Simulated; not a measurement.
**Si4Te: from a guess to a relaxed structure**

Aim: relax a trial structure of Si4Te and see where it ends.

Program: an electronic-structure code. Level of theory: DFT PBE, scalar-relativistic, plane waves, PAW. These are calculated values, not measurements.

### Step 1. The structure to begin with

It takes space group Pm-3m (No. 221, cubic). The conventional cell has a = 4.754 Å, b = 4.754 Å, c = 4.754 Å, α = 90.00°, β = 90.00°, γ = 90.00°. Si (site symmetry 4/mmm) has 2 Te at 2.38 Å as nearest neighbours. Si (site symmetry m-3m) is surrounded by 12 Si at 3.36 Å. Te (site symmetry m-3m) is surrounded by 6 Si at 2.38 Å.

Structure file:

```cif
data_structure
_symmetry_space_group_name_H-M 'P 1'
_symmetry_Int_Tables_number 1
_cell_length_a 4.7544
_cell_length_b 4.7544
_cell_length_c 4.7544
_cell_angle_alpha 90.000
_cell_angle_beta 90.000
_cell_angle_gamma 90.000
_cell_volume 107.47
loop_
_atom_site_label
_atom_site_type_symbol
_atom_site_fract_x
_atom_site_fract_y
_atom_site_fract_z
_atom_site_occupancy
Si1 Si 0.50000 0.00000 0.00000 1
Si2 Si 0.00000 0.50000 0.00000 1
Si3 Si 0.00000 0.00000 0.50000 1
Si4 Si 0.50000 0.50000 0.50000 1
Te1 Te 0.00000 0.00000 0.00000 1
```

Recipe of the guess: random cell by space group and Wyckoff sites (Pm-3m, No. 221). Its size is a rough estimate.

### Step 2. Probe: one point on a coarse mesh

The input, input.yaml:

```yaml
crystal:
  lattice:
    - [4.75441933, 0.0, 0.0]
    - [0.0, 4.75441933, 0.0]
    - [0.0, 0.0, 4.75441933]
  atoms:
    - { symbol: Si, position: [0.5, 0.0, 0.0] }
    - { symbol: Si, position: [0.0, 0.5, 0.0] }
    - { symbol: Si, position: [0.0, 0.0, 0.5] }
    - { symbol: Si, position: [0.5, 0.5, 0.5] }
    - { symbol: Te, position: [0.0, 0.0, 0.0] }
basis:
  ecutwfc: 420
kpoints:
  mp_grid: { grid: [4, 4, 4] }
hamiltonian:
  xc: pbe
scf:
  occupations: { method: gaussian, width: 0.1 }
  lower_state_search: "off"
output:
  forces: true
  stress: true
  eigenvalues: true
```

The run is started by

```console
dft run input.yaml --threads 1 --pin off --max-ram 2048MiB --backend cpu --events-out ev --progress --plain --runs-dir out
```

The program printed, shortened:

```text
Warning: RAYON_NUM_THREADS=1 ignored (pool sized by the plan → 1); use --threads N
[...]
Pseudopotentials: kind: paw
Pseudopotential: Si, paw, valence charge 4, recommended cutoff 420 eV (normal), Si.paw
Pseudopotential: Te, paw, valence charge 16, recommended cutoff 420 eV (normal), Te.paw
Functional definition: PBE
[...]
Crystal: 5 atoms, lattice volume = 107.471 Å³
Basis set: ecut = 420 eV, 2103 PW (Γ), exchange–correlation on 64×64×64 points (8 copies of the dense FFT grid, shifted against one another)
Bands: 21, of which v1, the nominal top of the filled ones, is band 16 counted from 1 (15 counted from 0)
Symmetry: 48 space group operations
Space group: Pm-3m (ITA 221), of the structure as read, at distance tolerance 4.8e-5 Å
k-points: 10 of 64
[...]
SCF iter   1: F=—  HF=-9514.062978 eV  |F-HF|=—  |Δ(HF+E_count)|=         —  Δρ=5.82e-3  dr2=1.37e-1  ethr=1.77e-3  ⟨swp⟩=6.7  Hψ=1216  notcnv=0
[...]
SCF iter   7: F=-9514.023861 eV  HF=-9514.023860 eV  |F-HF|=5.52e-9  |Δ(HF+E_count)|=   1.65e-7  Δρ=3.77e-6  dr2=1.54e-8  ethr=3.13e-10  ⟨swp⟩=9.1  Hψ=1098  notcnv=0
[...]
SCF converged after 7 iterations
Free energy (F): -9514.023861 eV
[...]
E sigma→0 (E₀):  -9514.014458 eV
Entropy (-TS):   -0.018805 eV (-3.761 meV/atom)
Fermi energy:    8.169859 eV
[...]
--- Forces (eV/Å), atoms counted from 1 ---
  atom   1  Si    -0.00000000    -0.00000000     0.00000000
  atom   2  Si    -0.00000000     0.00000000    -0.00000000
  atom   3  Si    -0.00000000     0.00000000    -0.00000000
  atom   4  Si     0.00000000     0.00000000     0.00000000
  atom   5  Te    -0.00000000    -0.00000000     0.00000000
[...]
--- Stress (GPa, compression-positive) ---
       13.063233       0.000000       0.000000
        0.000000      13.063233       0.000000
       -0.000000       0.000000      13.063233
  P = ⅓ Tr σ = 13.0632 GPa (130.632 kbar)
--- Band table (eV; the first three rows and the last of 10) ---
  k-point 0: bands = ["-30.9703", "-30.9703", "-30.8901", "-30.8901", "-30.8901", "-7.8426", "0.5245", "0.5245", "0.5245", "0.6042", "1.7281", "1.7281", "5.8413", "7.2579", "7.2579", "7.2579", "9.0601", "9.0601", "9.0601", "10.9265", "10.9265"]
[...]
```

Wall time 1.8 s (1 thread of Arm Neoverse V2, shared host); peak memory 0.39 GiB.

The probe gives pressure 13.1 GPa, largest force 0.00 eV/Å, gap on this mesh none (metal). A guess like this is first relaxed loosely on the coarse mesh.

### Step 3. A loose first relaxation

input.yaml, as its differences from that of step 2:

```diff
@@ -24 +24,6 @@
   eigenvalues: true
+relax:
+  adjacent_minimum: "off"
+  f_tol: 0.04
+  max_steps: 70
+  cell: { stress_tol: 0.4 }
```

The run is started by

```console
dft run input.yaml --threads 1 --pin off --max-ram 2048MiB --backend cpu --events-out ev --progress --plain --runs-dir out
```

The program printed:

```text
Warning: RAYON_NUM_THREADS=1 ignored (pool sized by the plan → 1); use --threads N
Engine: dft, aarch64-unknown-linux-gnu
[... 4 set-up lines as earlier in the session ...]
  parameter kappa = 0.804
  parameter beta = 0.06672455060314922
  exchange = pbe_x(kappa = kappa, mu = beta*pi^2/3)
  correlation = pbe_c(beta = beta)
Crystal: 5 atoms, lattice volume = 107.471 Å³
Basis set: ecut = 420 eV, 2103 PW (Γ), exchange–correlation on 64×64×64 points (8 copies of the dense FFT grid, shifted against one another)
Bands: 21, of which v1, the nominal top of the filled ones, is band 16 counted from 1 (15 counted from 0)
[... 2 set-up lines as earlier in the session ...]
k-points: 10 of 64
Non-local potential: Si, projectors of the file, l = 0: 2, l = 1: 2, l = 2: 2
Non-local potential: Te, projectors of the file, l = 0: 2, l = 1: 2, l = 2: 2, l = 3: 2
PAW form: soft (Blöchl's): semilocal exchange-correlation on the pseudo side does not see the compensation charge
PAW one-centre angular grid: Si, 110 points (default); XC on 64 Gauss nodes
PAW one-centre angular grid: Te, 590 points (default); XC on 64 Gauss nodes
Initial density: superposition of atomic densities (neutral atoms: chi_scale 0, normalization atom), corrected by the library's trained network
Initial wavefunctions: pseudopotential atomic-orbital guess
Functional: x = pbe(κ = 0.804, μ = 0.2195149727645171), c = pbe(β = 0.06672455060314922)
SCF iter   1: F=—  HF=-9514.062978 eV  |F-HF|=—  |Δ(HF+E_count)|=         —  Δρ=5.82e-3  dr2=1.37e-1  ethr=1.77e-3  ⟨swp⟩=6.7  Hψ=1216  notcnv=0
preconditioner: auto → Kerker (q_TF=auto, 2.229 Å⁻¹)  [metal: Δε(μ)=0.046 eV  Ē_g=7.334 eV  σ=0.100 eV  W_gap=0.25  n_scr=18 (ndim 8)  ℏωp=16.8 eV  f_vac=0.000  D(μ)=3.45/eV (n_scr^D=26)]
SCF iter   2: F=—  HF=-9514.037594 eV  |F-HF|=—  |Δ(HF+E_count)|=   2.54e-2  Δρ=3.52e-3  dr2=4.75e-2  ethr=4.29e-4  ⟨swp⟩=1.7  Hψ=301  notcnv=0  defer=1
SCF iter   3: F=—  HF=-9514.023872 eV  |F-HF|=—  |Δ(HF+E_count)|=   1.37e-2  Δρ=6.68e-4  dr2=1.01e-3  ethr=1.48e-4  ⟨swp⟩=2.0  Hψ=319  notcnv=0  defer=1
SCF iter   4: F=—  HF=-9514.023693 eV  |F-HF|=—  |Δ(HF+E_count)|=   1.79e-4  Δρ=2.26e-4  dr2=7.63e-5  ethr=3.14e-6  ⟨swp⟩=2.0  Hψ=299  notcnv=0  defer=1
SCF iter   5: F=—  HF=-9514.023860 eV  |F-HF|=—  |Δ(HF+E_count)|=   1.67e-4  Δρ=4.81e-5  dr2=3.98e-6  ethr=2.38e-7  ⟨swp⟩=2.5  Hψ=301  notcnv=0  defer=2
SCF iter   6: F=—  HF=-9514.023860 eV  |F-HF|=—  |Δ(HF+E_count)|=   2.49e-7  Δρ=1.92e-5  dr2=4.12e-7  ethr=1.24e-8  ⟨swp⟩=2.6  Hψ=338  notcnv=0  defer=2
SCF iter   7: F=-9514.023861 eV  HF=-9514.023860 eV  |F-HF|=5.52e-9  |Δ(HF+E_count)|=   1.65e-7  Δρ=3.77e-6  dr2=1.54e-8  ethr=3.13e-10  ⟨swp⟩=9.1  Hψ=1098  notcnv=0
SCF 1 converged in 7 iterations: F = -9514.023861 eV  dr2 = 1.54e-8
relax step   1: F+E_penalty+E_count = -9514.02386050 eV  Δ(F+E_penalty+E_count) = +0.000e0 eV  max|allowed force component| = 7.198e-31 eV/Å  Δτ_max = 0.0000 Å  P = +13.063 GPa  Ω = 107.471 Å³  (7 SCF iters, dr2 threshold 1.00e-7 eV, accepted)
Crystal: 5 atoms, lattice volume = 124.205 Å³
Basis set: ecut = 420 eV, 2469 PW (Γ), exchange–correlation on 64×64×64 points (8 copies of the dense FFT grid, shifted against one another)
Initial density: handed on by an earlier stage of this run
Initial wavefunctions: those handed on with the density
iter 1 solved again at ethr=7.45e-5 eV; its pass at ethr=3.10e-3 eV (dr2=2.38e-2 eV) is discarded
SCF iter   1: F=—  HF=-9514.742930 eV  |F-HF|=—  |Δ(HF+E_count)|=         —  Δρ=5.23e-3  dr2=2.43e-2  ethr=7.45e-5  ⟨swp⟩=1.1  Hψ=1441  notcnv=0
preconditioner: auto → Resta (q_TF=auto, 2.176 Å⁻¹)  ε∞=6.3  [insulator: Δε(μ)=0.103 eV  Ē_g=6.758 eV  σ=0.100 eV  W_gap=0.53  n_scr=18 (ndim 8)  ℏωp=15.6 eV  f_vac=0.000  D(μ)=2.78/eV (n_scr^D=18)  ε∞_Penn≈6.3]
SCF iter   2: F=—  HF=-9514.738887 eV  |F-HF|=—  |Δ(HF+E_count)|=   4.04e-3  Δρ=2.96e-3  dr2=7.52e-3  ethr=7.45e-5  ⟨swp⟩=1.0  Hψ=210  notcnv=0
SCF iter   3: F=—  HF=-9514.737710 eV  |F-HF|=—  |Δ(HF+E_count)|=   1.18e-3  Δρ=2.22e-4  dr2=4.71e-5  ethr=2.35e-5  ⟨swp⟩=2.1  Hψ=296  notcnv=0
SCF iter   4: F=—  HF=-9514.738017 eV  |F-HF|=—  |Δ(HF+E_count)|=   3.07e-4  Δρ=5.16e-5  dr2=4.83e-6  ethr=1.47e-7  ⟨swp⟩=2.2  Hψ=361  notcnv=0
SCF iter   5: F=—  HF=-9514.738018 eV  |F-HF|=—  |Δ(HF+E_count)|=   7.86e-7  Δρ=1.82e-5  dr2=6.51e-7  ethr=1.56e-9  ⟨swp⟩=7.0  Hψ=1070  notcnv=0
SCF iter   6: F=-9514.738018 eV  HF=-9514.738018 eV  |F-HF|=1.97e-8  |Δ(HF+E_count)|=   2.12e-7  Δρ=3.87e-6  dr2=4.61e-8  ethr=1.56e-9  ⟨swp⟩=4.5  Hψ=678  notcnv=0
SCF 2 converged in 6 iterations: F = -9514.738018 eV  dr2 = 4.61e-8
relax step   2: F+E_penalty+E_count = -9514.73801806 eV  Δ(F+E_penalty+E_count) = -7.142e-1 eV  max|allowed force component| = 2.399e-31 eV/Å  Δτ_max = 0.0000 Å  P = +2.280 GPa  Ω = 124.205 Å³  energy of the carried Pulay correction = -2.704e-3 eV  (6 SCF iters, dr2 threshold 5.00e-7 eV, accepted)
Crystal: 5 atoms, lattice volume = 128.427 Å³
Basis set: ecut = 420 eV, 2517 PW (Γ), exchange–correlation on 64×64×64 points (8 copies of the dense FFT grid, shifted against one another)
iter 1 solved again at ethr=6.89e-6 eV; its pass at ethr=3.10e-3 eV (dr2=2.21e-3 eV) is discarded
SCF iter   1: F=—  HF=-9514.775635 eV  |F-HF|=—  |Δ(HF+E_count)|=         —  Δρ=1.26e-3  dr2=2.43e-3  ethr=6.89e-6  ⟨swp⟩=2.1  Hψ=1374  notcnv=0
preconditioner: auto → Resta (q_TF=auto, 2.164 Å⁻¹)  ε∞=6.4  [insulator: Δε(μ)=0.145 eV  Ē_g=6.629 eV  σ=0.100 eV  W_gap=0.64  n_scr=26 (ndim 8)  ℏωp=15.4 eV  f_vac=0.000  D(μ)=2.62/eV (n_scr^D=18)  ε∞_Penn≈6.4]
SCF iter   2: F=—  HF=-9514.775210 eV  |F-HF|=—  |Δ(HF+E_count)|=   4.25e-4  Δρ=6.47e-4  dr2=4.09e-4  ethr=6.89e-6  ⟨swp⟩=1.7  Hψ=220  notcnv=0
SCF iter   3: F=—  HF=-9514.775438 eV  |F-HF|=—  |Δ(HF+E_count)|=   2.28e-4  Δρ=1.61e-4  dr2=3.15e-5  ethr=1.28e-6  ⟨swp⟩=2.0  Hψ=269  notcnv=0
SCF iter   4: F=—  HF=-9514.775438 eV  |F-HF|=—  |Δ(HF+E_count)|=   7.20e-7  Δρ=2.67e-5  dr2=8.98e-7  ethr=9.86e-8  ⟨swp⟩=2.1  Hψ=272  notcnv=0
SCF iter   5: F=-9514.775438 eV  HF=-9514.775438 eV  |F-HF|=1.56e-8  |Δ(HF+E_count)|=   1.24e-7  Δρ=4.46e-6  dr2=5.81e-8  ethr=1.56e-9  ⟨swp⟩=6.9  Hψ=1006  notcnv=0
SCF 3 converged in 5 iterations: F = -9514.775438 eV  dr2 = 5.81e-8
relax step   3: F+E_penalty+E_count = -9514.77543766 eV  Δ(F+E_penalty+E_count) = -3.742e-2 eV  max|allowed force component| = 2.909e-31 eV/Å  Δτ_max = 0.0000 Å  P = +0.656 GPa  Ω = 128.427 Å³  energy of the carried Pulay correction = -3.326e-3 eV  (5 SCF iters, dr2 threshold 5.00e-7 eV, accepted)
Crystal: 5 atoms, lattice volume = 130.432 Å³
iter 1 solved again at ethr=1.73e-6 eV; its pass at ethr=3.10e-3 eV (dr2=5.53e-4 eV) is discarded
SCF iter   1: F=—  HF=-9514.779044 eV  |F-HF|=—  |Δ(HF+E_count)|=         —  Δρ=5.91e-4  dr2=5.57e-4  ethr=1.73e-6  ⟨swp⟩=2.3  Hψ=1347  notcnv=0
preconditioner: auto → Resta (q_TF=auto, 2.159 Å⁻¹)  ε∞=6.4  [insulator: Δε(μ)=0.132 eV  Ē_g=6.568 eV  σ=0.100 eV  W_gap=0.62  n_scr=26 (ndim 8)  ℏωp=15.3 eV  f_vac=0.000  D(μ)=3.05/eV (n_scr^D=18)  ε∞_Penn≈6.4]
SCF iter   2: F=—  HF=-9514.778936 eV  |F-HF|=—  |Δ(HF+E_count)|=   1.08e-4  Δρ=2.97e-4  dr2=9.25e-5  ethr=1.73e-6  ⟨swp⟩=1.8  Hψ=251  notcnv=0
SCF iter   3: F=—  HF=-9514.779207 eV  |F-HF|=—  |Δ(HF+E_count)|=   2.71e-4  Δρ=7.72e-5  dr2=8.73e-6  ethr=2.89e-7  ⟨swp⟩=2.5  Hψ=291  notcnv=0
SCF iter   4: F=-9514.779206 eV  HF=-9514.779207 eV  |F-HF|=5.05e-8  |Δ(HF+E_count)|=   6.31e-7  Δρ=1.53e-5  dr2=3.06e-7  ethr=1.56e-9  ⟨swp⟩=5.4  Hψ=1058  notcnv=0
SCF 4 converged in 4 iterations: F = -9514.779206 eV  dr2 = 3.06e-7
relax step   4: F+E_penalty+E_count = -9514.77920650 eV  Δ(F+E_penalty+E_count) = -3.769e-3 eV  max|allowed force component| = 3.747e-31 eV/Å  Δτ_max = 0.0000 Å  P = +0.008 GPa  Ω = 130.432 Å³  energy of the carried Pulay correction = -3.614e-3 eV  (4 SCF iters, dr2 threshold 5.00e-7 eV, accepted)
Basis set: ecut = 420 eV, 2517 PW (Γ), exchange–correlation on 72×72×72 points (8 copies of the dense FFT grid, shifted against one another)
Initial wavefunctions: pseudopotential atomic-orbital guess (no wavefunctions were taken with the density)
iter 1 solved again at ethr=4.61e-7 eV; its pass at ethr=3.10e-3 eV (dr2=1.47e-4 eV) is discarded
SCF iter   1: F=—  HF=-9514.785307 eV  |F-HF|=—  |Δ(HF+E_count)|=         —  Δρ=2.72e-4  dr2=4.74e-6  ethr=4.61e-7  ⟨swp⟩=2.8  Hψ=1721  notcnv=0
preconditioner: auto → Resta (q_TF=auto, 2.159 Å⁻¹)  ε∞=6.4  [insulator: Δε(μ)=0.129 eV  Ē_g=6.566 eV  σ=0.100 eV  W_gap=0.61  n_scr=26 (ndim 8)  ℏωp=15.3 eV  f_vac=0.000  D(μ)=3.07/eV (n_scr^D=18)  ε∞_Penn≈6.4]
SCF iter   2: F=—  HF=-9514.785722 eV  |F-HF|=—  |Δ(HF+E_count)|=   4.15e-4  Δρ=1.39e-4  dr2=1.23e-6  ethr=1.48e-8  ⟨swp⟩=2.0  Hψ=366  notcnv=0
SCF iter   3: F=—  HF=-9514.785852 eV  |F-HF|=—  |Δ(HF+E_count)|=   1.30e-4  Δρ=2.00e-5  dr2=5.90e-8  ethr=3.83e-9  ⟨swp⟩=2.0  Hψ=317  notcnv=0
SCF iter   4: F=—  HF=-9514.785855 eV  |F-HF|=—  |Δ(HF+E_count)|=   2.47e-6  Δρ=1.72e-6  dr2=4.83e-9  ethr=1.84e-10  ⟨swp⟩=2.0  Hψ=318  notcnv=0
SCF iter   5: F=-9514.785855 eV  HF=-9514.785855 eV  |F-HF|=6.78e-9  |Δ(HF+E_count)|=  3.15e-10  Δρ=1.05e-6  dr2=4.71e-10  ethr=1.00e-11  ⟨swp⟩=4.9  Hψ=728  notcnv=0
SCF 5 converged in 5 iterations: F = -9514.785855 eV  dr2 = 4.71e-10
relax step   5: F+E_penalty+E_count = -9514.78585496 eV  Δ(F+E_penalty+E_count) = -6.648e-3 eV  max|allowed force component| = 4.339e-31 eV/Å  Δτ_max = 0.0000 Å  P = +0.057 GPa  Ω = 130.432 Å³  stress off target by 5.74e-2 GPa  SCF on the basis re-selected at this cell (its energy is not comparable with the rows above)  (5 SCF iters)
basis re-selected at this cell: Δ(F+E_penalty+E_count) = -6.648e-3 eV, ΔP = +0.050 GPa vs the last step (what re-selecting the basis moved, of the pressure what is left beyond the Pulay correction that the steps carried, after the strain that the cell walked since its last selection, with what the two solves' SCF thresholds leave and, on support functions, any second-order correction that the steps lacked; it is no measure of the basis error at this ecutwfc). The dense FFT grid was sized anew with the basis: this SCF ran on 36×36×36 points, the steps before it on 32×32×32, so part of this shift can come from that change (see relax.cell in the input reference). This SCF's stress stands 5.74e-2 GPa from its target on what of the cell is left free (relax.cell.stress_tol is 4.00e-1 GPa) and its largest allowed force component is 4.34e-31 eV/Å (relax.f_tol is 4.00e-2 eV/Å): within both
SCF converged after 5 iterations
Free energy (F): -9514.785855 eV
Harris-Foulkes:  -9514.785855 eV  (|F-HF|=6.78e-9)
Internal energy: -9514.770496 eV  (E = F + TS)
E sigma→0 (E₀):  -9514.778175 eV
Entropy (-TS):   -0.015359 eV (-3.072 meV/atom)
Fermi energy:    6.031211 eV
--- Per-component energies (eV) ---
  E_band       = -312.885487
  E_kinetic    = 325.597016
  E_local      = -2116.495548  (includes V_loc(G=0)·N_el)
  E_nonlocal   = -205.817517
  E_hartree    = 1176.127086
  E_xc         = -338.180893
  E_vxc        = -281.598655  (∫ρ·V_xc dr)
  E_paw        = -6710.203618  (= ΣΔE_a)
  E_vpaw       = -386.824380  (= ΣTr[D̂ρ^β])
  E_aug_tail   = -0.000160  (compensation charges beyond the density's cutoff)
  E_ewald      = -1645.796861
  E_smearing   = -0.015359  (= −TS)
  E_closure    = 0.000000  (closes the sum)
  Σ components = -9514.785855   (vs F -9514.785855, Δ=0.00e0)
--- Forces (eV/Å), atoms counted from 1 ---
  atom   1  Si    -0.00000000    -0.00000000     0.00000000
  atom   2  Si     0.00000000     0.00000000    -0.00000000
  atom   3  Si     0.00000000     0.00000000    -0.00000000
  atom   4  Si     0.00000000    -0.00000000     0.00000000
  atom   5  Te     0.00000000     0.00000000    -0.00000000
  max |Σ_I F_I| component: 5.05e-31 eV/Å
--- Stress (GPa, compression-positive) ---
        0.057404      -0.000000       0.000000
       -0.000000       0.057404       0.000000
        0.000000       0.000000       0.057404
  P = ⅓ Tr σ = 0.0574 GPa (0.574 kbar)
--- Band table (eV; the first three rows and the last of 10) ---
  k-point 0: bands = ["-32.7381", "-32.7381", "-32.6953", "-32.6953", "-32.6953", "-8.6699", "-1.2238", "-0.5933", "-0.5933", "-0.5933", "-0.3669", "-0.3669", "2.4876", "5.2919", "5.2919", "5.2919", "6.9008", "6.9008", "6.9008", "9.2052", "9.2052"]
  k-point 1: bands = ["-32.7381", "-32.7377", "-32.6953", "-32.6953", "-32.6953", "-8.5590", "-2.6482", "-0.7257", "-0.5034", "-0.5034", "-0.3133", "1.0987", "2.9368", "4.9032", "4.9032", "6.1206", "6.2441", "6.5815", "6.5815", "8.4442", "8.7951"]
  k-point 2: bands = ["-32.7381", "-32.7373", "-32.6954", "-32.6954", "-32.6953", "-8.4351", "-3.4276", "-0.4053", "-0.4053", "-0.2569", "-0.1428", "0.3566", "4.4557", "4.4557", "5.7691", "5.8476", "6.2532", "6.7682", "6.7682", "7.6814", "8.0979"]
  k-point 9: bands = ["-32.7370", "-32.7370", "-32.6953", "-32.6953", "-32.6953", "-7.9555", "-2.9627", "-2.9627", "-2.9627", "-0.3758", "2.5624", "2.5624", "2.5624", "6.4113", "6.4113", "6.5054", "6.5054", "6.5054", "8.8981", "8.8981", "8.8981"]
--- Relaxed structure (4 steps of the walk, 4 accepted, 1 SCFs on fresh bases) ---
  F+E_penalty+E_count = -9514.78585496 eV   max|allowed force component| = 4.339e-31 eV/Å   (the final SCF, on the basis selected at the relaxed cell)
  cell:  # Å, volume = 130.4323 Å³
    - [5.071405644270078, -2.2148194360453212e-33, -1.5407439555097887e-33]
    - [-2.2148194360453212e-33, 5.071405644270078, 0.0]
    - [-1.5407439555097887e-33, 0.0, 5.071405644270078]
  atoms:
    - { symbol: Si, position: [0.5, 9.283130387842108e-37, 3.375683777397713e-37] }
    - { symbol: Si, position: [-5.0635256660960993e-36, 0.5, -5.063525666096622e-37] }
    - { symbol: Si, position: [-3.3756837773974993e-36, -3.291291682962914e-36, 0.5] }
    - { symbol: Si, position: [0.5, 0.5, 0.5] }
    - { symbol: Te, position: [-1.6878418886987507e-36, -3.37568377739941e-37, -8.439209443495168e-38] }
```

It took 8.7 s on 1 thread of Arm Neoverse V2, shared host; peak memory 0.42 GiB.

Step by step:

```
step  E - E(step 1) (eV/cell)  largest force component (eV/Å)  pressure (GPa)  volume (Å³)
   1                   0.0000                          0.0000           13.06       107.47
   2                  -0.7142                          0.0000            2.28       124.20
   3                  -0.7516                          0.0000            0.66       128.43
   4                  -0.7553                          0.0000            0.01       130.43
   5                  -0.7620                          0.0000            0.06       130.43
```

Step 1 is the start. Step 5 repeats the geometry before it on a plane-wave basis chosen anew for that cell, so its energy need not be comparable with the rows above.

|  | before | after | change |
| --- | --- | --- | --- |
| a (Å) | 4.754 | 5.071 | +6.7 % |
| b (Å) | 4.754 | 5.071 | +6.7 % |
| c (Å) | 4.754 | 5.071 | +6.7 % |
| volume (Å³/atom) | 21.49 | 26.09 | +21.4 % |
| shortest distance (Å) | 2.377 | 2.536 | +6.7 % |
| space group (0.01 Å) | Pm-3m | Pm-3m | same |

The run keeps the 48 symmetry operations of the start, so it could not have lowered the symmetry.

(Part 1 of 2 ends here.)
